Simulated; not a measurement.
# SiGe: the cell at several levels of theory

How does the equilibrium cell of an ordered 4-atom cell of SiGe on the diamond lattice (R-3m) depend on the functional? It is relaxed with PBE and r2SCAN. This is a trial cell built on a prototype, not taken from a measured structure, and it needn't be the compound's ground state.

Code: an electronic-structure code. PAW datasets, plane waves, zero pressure. The cell comes from a prototype generator: it can be a known phase or a hypothetical one. Spin polarisation is off.

## Step 1: The system as given

This is the cell as the run starts from it, not yet at rest; its lengths are not the crystal's.

It is trigonal, R-3m (No. 166); conventional cell a = 3.772 Å, c = 18.480 Å, 18.98 Å³ an atom. Si has 3 Si at 2.31 Å and 1 Ge at 2.31 Å; Ge has 3 Ge at 2.31 Å and 1 Si at 2.31 Å.

As a file:

```cif
data_structure
_symmetry_space_group_name_H-M 'R-3m:H'
_symmetry_Int_Tables_number 166
_cell_length_a 3.7722
_cell_length_b 3.7722
_cell_length_c 18.4800
_cell_angle_alpha 90.000
_cell_angle_beta 90.000
_cell_angle_gamma 120.000
_cell_volume 227.73
loop_
_atom_site_label
_atom_site_type_symbol
_atom_site_symmetry_multiplicity
_atom_site_Wyckoff_symbol
_atom_site_fract_x
_atom_site_fract_y
_atom_site_fract_z
_atom_site_occupancy
Si1 Si 6 c 0.00000 0.00000 0.18750 1
Ge1 Ge 6 c 0.66667 0.33333 0.02083 1
```

## Step 2: PBE: cell and atoms

The input, input.yaml:

```yaml
crystal:
  lattice:
    - [1.8861071019, 1.088944443, 6.16]
    - [-1.8861071019, 1.088944443, 6.16]
    - [0.0, -2.1778888861, 6.16]
  atoms:
    - { symbol: Si, position: [0.1875, 0.1875, 0.1875] }
    - { symbol: Ge, position: [0.6875, 0.6875, 0.6875] }
    - { symbol: Si, position: [0.8125, 0.8125, 0.8125] }
    - { symbol: Ge, position: [0.3125, 0.3125, 0.3125] }
kpoints:
  mp_grid: { grid: [8, 8, 8] }
hamiltonian:
  xc: pbe
scf:
  occupations: { method: fermi_dirac, width: 0.02 }
relax:
  f_tol: 0.005
  cell: {}
output:
  write_density: true
  write_potential: true
  elf: true
  volumetric_format: npy
```

Started as:

```
$ dft run input.yaml --threads 2 --pin off --max-ram 2211MiB --backend cpu --events-out ev --progress --plain --runs-dir out
```

What it wrote:

```text
Warning: RAYON_NUM_THREADS=2 ignored (pool sized by the plan → 2); use --threads N
basis.fft_grid_basis auto: the FFT boxes are laid along the combinations [[1, -1, 0], [0, 1, 0], [0, -1, 1]] of the cell's own vectors, 3.772, 6.534 and 3.772 Å long. The dense box has 27×45×27 points. Along the cell's own vectors, as sized, it would have 45×45×45, 2.78 times as many. Of the 12 symmetry operations that the crystal satisfies within crystal.symmetry.tolerance (time reversal apart; of a slab, those that keep its plane) the dense box along the cell's own vectors carries 12, and the one as laid loses 8 of those. basis.fft_grid_basis: typed keeps the cell's own vectors: state it where this run's energies or levels are differenced outside the engine with another run's, or held beside a run that keeps those vectors. Those combinations have planes normal to reciprocal vector 3, as the cell's own vectors have. Each planar average written beside output.write_density, output.write_potential has a row for each plane of the box: 27. The volumetric files lie along those combinations, not along the cell's own vectors: a cube or XSF file states them, and fields.json those of NumPy files.
Engine: dft, x86_64-unknown-linux-gnu
Pseudopotentials: kind: paw
Pseudopotential: Si, paw, valence charge 4, recommended cutoff 420 eV (normal), Si.paw
Pseudopotential: Ge, paw, valence charge 14, recommended cutoff 420 eV (normal), Ge.paw
Functional definition: PBE
  parameter kappa = 0.804
  parameter beta = 0.06672455060314922
  exchange = pbe_x(kappa = kappa, mu = beta*pi^2/3)
  correlation = pbe_c(beta = beta)
Crystal: 4 atoms, lattice volume = 75.911 Å³
Basis set: ecut = 420 eV, 1479 PW (Γ), FFT grids on a1−a2, a2, −a2+a3, exchange–correlation on 54×90×54 points (8 copies of the dense FFT grid, shifted against one another)
Bands: 22, of which v1, the nominal top of the filled ones, is band 18 counted from 1 (17 counted from 0)
Symmetry: 12 space group operations
Space group: R-3m (ITA 166), of the structure as read, at distance tolerance 4.2e-5 Å
k-points: 65 of 512
Non-local potential: Si, projectors of the file, l = 0: 2, l = 1: 2, l = 2: 2
Non-local potential: Ge, projectors of the file, l = 0: 2, l = 1: 2, l = 2: 3, l = 3: 1
PAW form: soft (Blöchl's): semilocal exchange-correlation on the pseudo side does not see the compensation charge
PAW one-centre angular grid: Si, 110 points (default); XC on 64 Gauss nodes
PAW one-centre angular grid: Ge, 590 points (default); XC on 64 Gauss nodes
Initial density: superposition of atomic densities (neutral atoms: chi_scale 0, normalization atom), corrected by the library's trained network
Initial wavefunctions: pseudopotential atomic-orbital guess
Functional: x = pbe(κ = 0.804, μ = 0.2195149727645171), c = pbe(β = 0.06672455060314922)
SCF iter   1: F=—  HF=-9860.953968 eV  |F-HF|=—  |Δ(HF+E_count)|=         —  Δρ=1.08e-3  dr2=1.52e-3  ethr=1.77e-3  ⟨swp⟩=6.6  Hψ=7126  notcnv=0
preconditioner: auto → Resta (q_TF=auto, 2.409 Å⁻¹)  ε∞=2.8  [insulator: Δε(μ)=0.374 eV  Ē_g=19.086 eV  σ=0.020 eV  W_gap=1.00  n_scr=22 (ndim 8)  ℏωp=25.6 eV  f_vac=0.000  D(μ)=0.00/eV (n_scr^D=0)  ε∞_Penn≈2.8]
SCF iter   2: F=—  HF=-9860.952604 eV  |F-HF|=—  |Δ(HF+E_count)|=   1.36e-3  Δρ=8.12e-4  dr2=4.16e-4  ethr=4.24e-6  ⟨swp⟩=2.0  Hψ=3330  notcnv=0
SCF iter   3: F=—  HF=-9860.952520 eV  |F-HF|=—  |Δ(HF+E_count)|=   8.42e-5  Δρ=3.39e-4  dr2=1.23e-4  ethr=1.15e-6  ⟨swp⟩=2.0  Hψ=2080  notcnv=0
SCF iter   4: F=—  HF=-9860.952525 eV  |F-HF|=—  |Δ(HF+E_count)|=   4.63e-6  Δρ=1.16e-4  dr2=5.44e-6  ethr=3.43e-7  ⟨swp⟩=2.0  Hψ=1950  notcnv=0
SCF iter   5: F=—  HF=-9860.952518 eV  |F-HF|=—  |Δ(HF+E_count)|=   7.19e-6  Δρ=2.12e-5  dr2=2.22e-7  ethr=1.51e-8  ⟨swp⟩=2.0  Hψ=2599  notcnv=0
SCF iter   6: F=-9860.952518 eV  HF=-9860.952518 eV  |F-HF|=4.21e-9  |Δ(HF+E_count)|=   3.43e-7  Δρ=2.65e-6  dr2=3.17e-9  ethr=2.78e-10  ⟨swp⟩=8.3  Hψ=8611  notcnv=0
SCF 1 converged in 6 iterations: F = -9860.952518 eV  dr2 = 3.17e-9
relax step   1: F+E_penalty+E_count = -9860.95251806 eV  Δ(F+E_penalty+E_count) = +0.000e0 eV  max|allowed force component| = 5.673e-1 eV/Å  Δτ_max = 0.0000 Å  P = +15.488 GPa  Ω = 75.911 Å³  (6 SCF iters, dr2 threshold 1.00e-7 eV, accepted)
Crystal: 4 atoms, lattice volume = 84.585 Å³
Basis set: ecut = 420 eV, 1701 PW (Γ), FFT grids on a1−a2, a2, −a2+a3, exchange–correlation on 54×90×54 points (8 copies of the dense FFT grid, shifted against one another)
Initial density: handed on by an earlier stage of this run
Initial wavefunctions: those handed on with the density
iter 1 solved again at ethr=1.74e-4 eV; its pass at ethr=3.10e-3 eV (dr2=6.27e-2 eV) is discarded
SCF iter   1: F=—  HF=-9861.468457 eV  |F-HF|=—  |Δ(HF+E_count)|=         —  Δρ=6.47e-3  dr2=6.37e-2  ethr=1.74e-4  ⟨swp⟩=1.1  Hψ=8526  notcnv=0
preconditioner: auto → Resta (q_TF=auto, 2.366 Å⁻¹)  ε∞=5.0  [insulator: Δε(μ)=0.467 eV  Ē_g=8.106 eV  σ=0.020 eV  W_gap=1.00  n_scr=22 (ndim 8)  ℏωp=16.1 eV  f_vac=0.018  D(μ)=0.00/eV (n_scr^D=0)  ε∞_Penn≈5.0]
SCF iter   2: F=—  HF=-9861.459673 eV  |F-HF|=—  |Δ(HF+E_count)|=   8.78e-3  Δρ=4.01e-3  dr2=2.41e-2  ethr=1.74e-4  ⟨swp⟩=2.0  Hψ=1696  notcnv=0
SCF iter   3: F=—  HF=-9861.457666 eV  |F-HF|=—  |Δ(HF+E_count)|=   2.01e-3  Δρ=7.14e-4  dr2=5.83e-4  ethr=6.69e-5  ⟨swp⟩=3.0  Hψ=2234  notcnv=0
SCF iter   4: F=—  HF=-9861.458336 eV  |F-HF|=—  |Δ(HF+E_count)|=   6.70e-4  Δρ=4.27e-4  dr2=1.24e-4  ethr=1.62e-6  ⟨swp⟩=2.0  Hψ=2831  notcnv=0
SCF iter   5: F=—  HF=-9861.458289 eV  |F-HF|=—  |Δ(HF+E_count)|=   4.76e-5  Δρ=1.27e-4  dr2=1.38e-5  ethr=3.45e-7  ⟨swp⟩=2.0  Hψ=2600  notcnv=0
SCF iter   6: F=—  HF=-9861.458315 eV  |F-HF|=—  |Δ(HF+E_count)|=   2.62e-5  Δρ=2.49e-5  dr2=4.00e-7  ethr=3.85e-8  ⟨swp⟩=2.0  Hψ=1950  notcnv=0
SCF iter   7: F=-9861.458316 eV  HF=-9861.458316 eV  |F-HF|=2.62e-8  |Δ(HF+E_count)|=   6.32e-7  Δρ=4.03e-6  dr2=1.07e-8  ethr=1.11e-9  ⟨swp⟩=8.4  Hψ=9818  notcnv=0
SCF 2 converged in 7 iterations: F = -9861.458316 eV  dr2 = 1.07e-8
relax step   2: F+E_penalty+E_count = -9861.45831553 eV  Δ(F+E_penalty+E_count) = -5.058e-1 eV  max|allowed force component| = 5.332e-2 eV/Å  Δτ_max = 0.0358 Å  P = +3.139 GPa  Ω = 84.585 Å³  energy of the carried Pulay correction = -1.620e-3 eV  (7 SCF iters, dr2 threshold 4.00e-7 eV, accepted)
Crystal: 4 atoms, lattice volume = 87.266 Å³
Basis set: ecut = 420 eV, 1731 PW (Γ), FFT grids on a1−a2, a2, −a2+a3, exchange–correlation on 54×90×54 points (8 copies of the dense FFT grid, shifted against one another)
iter 1 solved again at ethr=8.46e-6 eV; its pass at ethr=3.10e-3 eV (dr2=3.04e-3 eV) is discarded
SCF iter   1: F=—  HF=-9861.488766 eV  |F-HF|=—  |Δ(HF+E_count)|=         —  Δρ=1.68e-3  dr2=3.09e-3  ethr=8.46e-6  ⟨swp⟩=1.4  Hψ=8403  notcnv=0
preconditioner: auto → Resta (q_TF=auto, 2.354 Å⁻¹)  ε∞=5.0  [insulator: Δε(μ)=0.426 eV  Ē_g=7.968 eV  σ=0.020 eV  W_gap=1.00  n_scr=22 (ndim 8)  ℏωp=15.9 eV  f_vac=0.008  D(μ)=0.00/eV (n_scr^D=0)  ε∞_Penn≈5.0]
SCF iter   2: F=—  HF=-9861.488363 eV  |F-HF|=—  |Δ(HF+E_count)|=   4.03e-4  Δρ=1.03e-3  dr2=1.29e-3  ethr=8.46e-6  ⟨swp⟩=1.0  Hψ=1430  notcnv=0
SCF iter   3: F=—  HF=-9861.488269 eV  |F-HF|=—  |Δ(HF+E_count)|=   9.38e-5  Δρ=1.55e-4  dr2=3.08e-5  ethr=3.57e-6  ⟨swp⟩=2.0  Hψ=1816  notcnv=0
SCF iter   4: F=—  HF=-9861.488332 eV  |F-HF|=—  |Δ(HF+E_count)|=   6.28e-5  Δρ=8.04e-5  dr2=4.12e-6  ethr=8.57e-8  ⟨swp⟩=2.0  Hψ=2600  notcnv=0
SCF iter   5: F=—  HF=-9861.488331 eV  |F-HF|=—  |Δ(HF+E_count)|=   6.78e-7  Δρ=2.68e-5  dr2=5.95e-7  ethr=1.14e-8  ⟨swp⟩=2.0  Hψ=2600  notcnv=0
SCF iter   6: F=-9861.488333 eV  HF=-9861.488333 eV  |F-HF|=3.75e-8  |Δ(HF+E_count)|=   1.45e-6  Δρ=4.38e-6  dr2=1.28e-8  ethr=1.11e-9  ⟨swp⟩=9.0  Hψ=9469  notcnv=0
SCF 3 converged in 6 iterations: F = -9861.488333 eV  dr2 = 1.28e-8
relax step   3: F+E_penalty+E_count = -9861.48833285 eV  Δ(F+E_penalty+E_count) = -3.002e-2 eV  max|allowed force component| = 5.871e-2 eV/Å  Δτ_max = 0.0097 Å  P = +0.549 GPa  Ω = 87.266 Å³  energy of the carried Pulay correction = -2.086e-3 eV  (6 SCF iters, dr2 threshold 4.00e-7 eV, accepted)
[... 8 lines left out ...]
relax step   4: F+E_penalty+E_count = -9861.48954389 eV  Δ(F+E_penalty+E_count) = -1.211e-3 eV  max|allowed force component| = 1.002e-2 eV/Å  Δτ_max = 0.0048 Å  P = +0.018 GPa  Ω = 87.857 Å³  energy of the carried Pulay correction = -2.187e-3 eV  (4 SCF iters, dr2 threshold 4.00e-7 eV, accepted)
[... 9 lines left out ...]
relax step   5: F+E_penalty+E_count = -9861.48955956 eV  Δ(F+E_penalty+E_count) = -1.566e-5 eV  max|allowed force component| = 3.837e-3 eV/Å  Δτ_max = 0.0009 Å  P = -0.003 GPa  Ω = 87.882 Å³  energy of the carried Pulay correction = -2.191e-3 eV  (5 SCF iters, dr2 threshold 1.27e-8 eV, accepted)
[... 13 lines left out ...]
relax step   6: F+E_penalty+E_count = -9861.49399506 eV  Δ(F+E_penalty+E_count) = -4.436e-3 eV  max|allowed force component| = 4.023e-3 eV/Å  Δτ_max = 0.0000 Å  P = +0.081 GPa  Ω = 87.882 Å³  stress off target by 8.71e-2 GPa  SCF on the basis re-selected at this cell (its energy is not comparable with the rows above)  (8 SCF iters)
[... 9 lines left out ...]
relax step   7: F+E_penalty+E_count = -9861.49400787 eV  Δ(F+E_penalty+E_count) = -1.281e-5 eV  max|allowed force component| = 2.366e-4 eV/Å  Δτ_max = 0.0003 Å  P = +0.001 GPa  Ω = 87.977 Å³  energy of the carried Pulay correction = -1.378e-5 eV  (4 SCF iters, dr2 threshold 1.90e-8 eV, accepted)
iter 1 solved again at ethr=1.99e-7 eV; its pass at ethr=3.10e-3 eV (dr2=7.16e-5 eV) is discarded
SCF iter   1: F=—  HF=-9861.493671 eV  |F-HF|=—  |Δ(HF+E_count)|=         —  Δρ=1.40e-4  dr2=3.56e-7  ethr=1.99e-7  ⟨swp⟩=3.0  Hψ=10530  notcnv=0
preconditioner: auto → Resta (q_TF=auto, 2.351 Å⁻¹)  ε∞=5.0  [insulator: Δε(μ)=0.384 eV  Ē_g=7.934 eV  σ=0.020 eV  W_gap=1.00  n_scr=22 (ndim 8)  ℏωp=15.8 eV  f_vac=0.005  D(μ)=0.00/eV (n_scr^D=0)  ε∞_Penn≈5.0]
SCF iter   2: F=—  HF=-9861.493927 eV  |F-HF|=—  |Δ(HF+E_count)|=   2.55e-4  Δρ=7.07e-5  dr2=9.19e-8  ethr=9.89e-10  ⟨swp⟩=2.3  Hψ=2549  notcnv=0
SCF iter   3: F=—  HF=-9861.494018 eV  |F-HF|=—  |Δ(HF+E_count)|=   9.14e-5  Δρ=2.18e-6  dr2=1.67e-9  ethr=2.55e-10  ⟨swp⟩=2.3  Hψ=2127  notcnv=0
SCF iter   4: F=—  HF=-9861.494018 eV  |F-HF|=—  |Δ(HF+E_count)|=   3.06e-8  Δρ=5.29e-7  dr2=3.66e-10  ethr=4.65e-12  ⟨swp⟩=2.0  Hψ=2600  notcnv=0
SCF iter   5: F=—  HF=-9861.494018 eV  |F-HF|=—  |Δ(HF+E_count)|=  9.02e-10  Δρ=2.40e-7  dr2=9.42e-11  ethr=1.02e-12  ⟨swp⟩=2.9  Hψ=2670  notcnv=0
SCF iter   6: F=-9861.494018 eV  HF=-9861.494018 eV  |F-HF|=7.28e-12  |Δ(HF+E_count)|=  1.38e-10  Δρ=8.57e-8  dr2=7.63e-12  ethr=1.00e-12  ⟨swp⟩=6.0  Hψ=5999  notcnv=0
SCF 8 converged in 6 iterations: F = -9861.494018 eV  dr2 = 7.63e-12
relax step   8: F+E_penalty+E_count = -9861.49401798 eV  Δ(F+E_penalty+E_count) = -1.010e-5 eV  max|allowed force component| = 2.331e-4 eV/Å  Δτ_max = 0.0000 Å  P = +0.001 GPa  Ω = 87.977 Å³  stress off target by 1.82e-3 GPa  SCF on the basis re-selected at this cell (its energy is not comparable with the rows above)  (6 SCF iters)
basis re-selected at this cell: Δ(F+E_penalty+E_count) = -1.010e-5 eV, ΔP = +0.000 GPa vs the last step (what re-selecting the basis moved, of the pressure what is left beyond the Pulay correction that the steps carried, after the strain that the cell walked since its last selection, with what the two solves' SCF thresholds leave and, on support functions, any second-order correction that the steps lacked; it is no measure of the basis error at this ecutwfc). This SCF's stress stands 1.82e-3 GPa from its target on what of the cell is left free (relax.cell.stress_tol is 5.00e-2 GPa) and its largest allowed force component is 2.33e-4 eV/Å (relax.f_tol is 5.00e-3 eV/Å): within both
SCF converged after 6 iterations
Free energy (F): -9861.494018 eV
Harris-Foulkes:  -9861.494018 eV  (|F-HF|=7.28e-12)
Internal energy: -9861.494018 eV  (E = F + TS)
E sigma→0 (E₀):  -9861.494018 eV
Entropy (-TS):   -0.000000 eV (-0.000 meV/atom)
Fermi energy:    7.434140 eV
--- Per-component energies (eV) ---
  E_band       = -314.128800
  E_kinetic    = 301.928630
  E_local      = -6140.915068  (includes V_loc(G=0)·N_el)
  E_nonlocal   = 888.702205
  E_hartree    = 2744.624051
  E_xc         = -260.755106
  E_vxc        = -221.725621  (∫ρ·V_xc dr)
  E_paw        = -5065.461643  (= ΣΔE_a)
  E_vpaw       = -631.367823  (= ΣTr[D̂ρ^β])
  E_aug_tail   = 0.000652  (compensation charges beyond the density's cutoff)
  E_ewald      = -2329.617738
  E_smearing   = -0.000000  (= −TS)
  E_closure    = -0.000000  (closes the sum)
  Σ components = -9861.494018   (vs F -9861.494018, Δ=0.00e0)
--- Forces (eV/Å), atoms counted from 1 ---
  atom   1  Si     0.00000000     0.00000000    -0.00021626
  atom   2  Ge    -0.00000000    -0.00000000     0.00023309
  atom   3  Si     0.00000000    -0.00000000     0.00021626
  atom   4  Ge     0.00000000     0.00000000    -0.00023309
  max |Σ_I F_I| component: 1.16e-18 eV/Å
--- Stress (GPa, compression-positive) ---
        0.001094       0.000000       0.000000
        0.000000       0.001094      -0.000000
        0.000000      -0.000000       0.001820
  P = ⅓ Tr σ = 0.0013 GPa (0.013 kbar)
--- Band table (eV; the first three rows and the last of 65) ---
  k-point 0: bands = ["-17.3400", "-17.3400", "-17.2638", "-17.2638", "-17.1952", "-17.1923", "-17.0861", "-17.0861", "-17.0511", "-17.0511", "-5.0938", "-2.8514", "-0.0588", "5.7248", "5.7248", "7.0997", "7.2354", "7.2354", "7.6198", "8.6077", "9.5069", "9.5069"]
  k-point 1: bands = ["-17.3435", "-17.3400", "-17.2593", "-17.2541", "-17.1972", "-17.1900", "-17.0961", "-17.0932", "-17.0492", "-17.0454", "-4.9170", "-2.7017", "0.0141", "4.5373", "5.4917", "5.5059", "6.6901", "6.7083", "8.6908", "9.2530", "9.7693", "10.1965"]
  k-point 2: bands = ["-17.3490", "-17.3352", "-17.2547", "-17.2323", "-17.2142", "-17.1706", "-17.1156", "-17.1025", "-17.0525", "-17.0372", "-4.3959", "-2.2866", "0.0541", "3.1226", "3.5187", "5.0599", "5.7488", "5.9040", "8.6515", "9.3379", "10.1285", "11.4460"]
  k-point 64: bands = ["-17.3400", "-17.3400", "-17.2638", "-17.2638", "-17.1954", "-17.1921", "-17.0861", "-17.0861", "-17.0511", "-17.0511", "-4.6002", "-3.9885", "2.5787", "3.0993", "5.9492", "5.9492", "6.6652", "6.6652", "8.2978", "8.4738", "10.1924", "10.1924"]
--- Relaxed structure (6 steps of the walk, 6 accepted, 2 SCFs on fresh bases) ---
  F+E_penalty+E_count = -9861.49401798 eV   max|allowed force component| = 2.331e-4 eV/Å   (the final SCF, on the basis selected at the relaxed cell)
  cell:  # Å, volume = 87.9768 Å³
    - [1.980823316204443, 1.1436288748102097, 6.47270966007858]
    - [-1.980823316204443, 1.1436288748102097, 6.47270966007858]
    - [1.8573056673768467e-32, -2.2872577496729574, 6.472709660069299]
  atoms:
    - { symbol: Si, position: [0.1858894545712283, 0.1858894545712283, 0.1858894545712283] }
    - { symbol: Ge, position: [0.6892045408902827, 0.6892045408902827, 0.6892045408902827] }
    - { symbol: Si, position: [0.8141105454287716, 0.8141105454287716, 0.8141105454287717] }
    - { symbol: Ge, position: [0.3107954591097172, 0.3107954591097172, 0.31079545910971723] }
```

Wall time 53 s (2 threads of AMD EPYC (Zen 3), shared host); peak memory 0.47 GiB.

The steps:

| step | energy change (meV/atom) | largest force (eV/Å) | pressure (GPa) | volume (Å³/atom) |
| --- | --- | --- | --- | --- |
| 1 | 0.0 | 0.5673 | 15.49 | 18.978 |
| 2 | -126.4 | 0.0533 | 3.14 | 21.146 |
| 3 | -134.0 | 0.0587 | 0.55 | 21.816 |
| 4 | -134.3 | 0.0100 | 0.02 | 21.964 |
| 5 | -134.3 | 0.0038 | 0.00 | 21.970 |
| 6 | -135.4 | 0.0040 | 0.08 | 21.970 |
| 7 | -135.4 | 0.0002 | 0.00 | 21.994 |
| 8 | -135.4 | 0.0002 | 0.00 | 21.994 |

Step 6 solves the same cell on a plane-wave basis chosen anew, so the energy can jump there without a move.

The table lists every geometry solved, with passes on a fresh basis, whose energies don't compare exactly with the rows above.

|  | before | after | change |
| --- | --- | --- | --- |
| a (Å) | 3.772 | 3.962 | +5.02 % |
| c (Å) | 18.480 | 19.418 | +5.08 % |
| volume (Å³/atom) | 18.978 | 21.994 | +15.89 % |
| shortest distance (Å) | 2.310 | 2.406 | +4.16 % |
| space group | R-3m | R-3m | same |

Axes a, b and c in the maps are those of this run's conventional cell (a, b, c = 3.962, 3.962, 19.418 Å).

Density in a lattice plane of the grid's cell (edges 3.96 and 19.42 Å, at 0.333 of the third edge), which holds Si and Ge.

Values in e/Å³, 12 rows by 6 columns:
```
0.07 0.11 0.08 0.03 0.02 0.03
0.29 0.52 0.29 0.07 0.03 0.08
0.08 0.11 0.07 0.04 0.02 0.04
0.28 0.22 0.28 0.80 7.83 0.90
0.07 0.03 0.08 0.29 0.52 0.29
0.29 0.21 0.29 0.43 0.18 0.42
0.07 0.11 0.08 0.04 0.03 0.04
0.28 0.50 0.28 0.07 0.03 0.08
0.08 0.11 0.07 0.04 0.03 0.04
0.29 0.21 0.29 0.42 0.18 0.42
0.07 0.03 0.08 0.29 0.52 0.29
0.28 0.22 0.28 0.80 6.37 0.87
```
Columns run along the first of these edges and rows up along the second, over one cell in 6 and 12 even steps from the bottom left corner. Atoms in the plane (fractional): Si at (0.67, 0.52), Ge at (0.67, 0.02), Si at (0.67, 0.15), Ge at (0.67, 0.64).

ELF in the same plane.

Values, 12 rows by 6 columns:
```
0.19 0.33 0.19 0.05 0.02 0.04
0.81 0.95 0.80 0.19 0.03 0.20
0.20 0.33 0.19 0.04 0.03 0.05
0.66 0.45 0.65 0.38 0.09 0.39
0.19 0.03 0.20 0.72 0.83 0.72
0.81 0.56 0.81 0.76 0.25 0.75
0.19 0.34 0.19 0.05 0.03 0.05
0.66 0.74 0.65 0.18 0.03 0.19
0.20 0.34 0.19 0.05 0.03 0.05
0.81 0.56 0.80 0.76 0.27 0.74
0.19 0.03 0.20 0.72 0.83 0.72
0.66 0.45 0.65 0.39 0.08 0.38
```
Columns run along the first of these edges and rows up along the second, over one cell in 6 and 12 even steps from the bottom left corner. Atoms in the plane (fractional): Si at (0.67, 0.52), Ge at (0.67, 0.02), Si at (0.67, 0.15), Ge at (0.67, 0.64).

Both are smooth fields of the valence electrons: close to the nuclei they are not physical.

The highest ELF values outside the cores: 0.95 on the Si–Si line, 1.2 Å from Si; 0.92 on the Si–Ge line, 0.9 Å from Si; 0.77 on the Ge–Ge line, 1.2 Å from Ge.

(Part 1 of 2 ends here.)
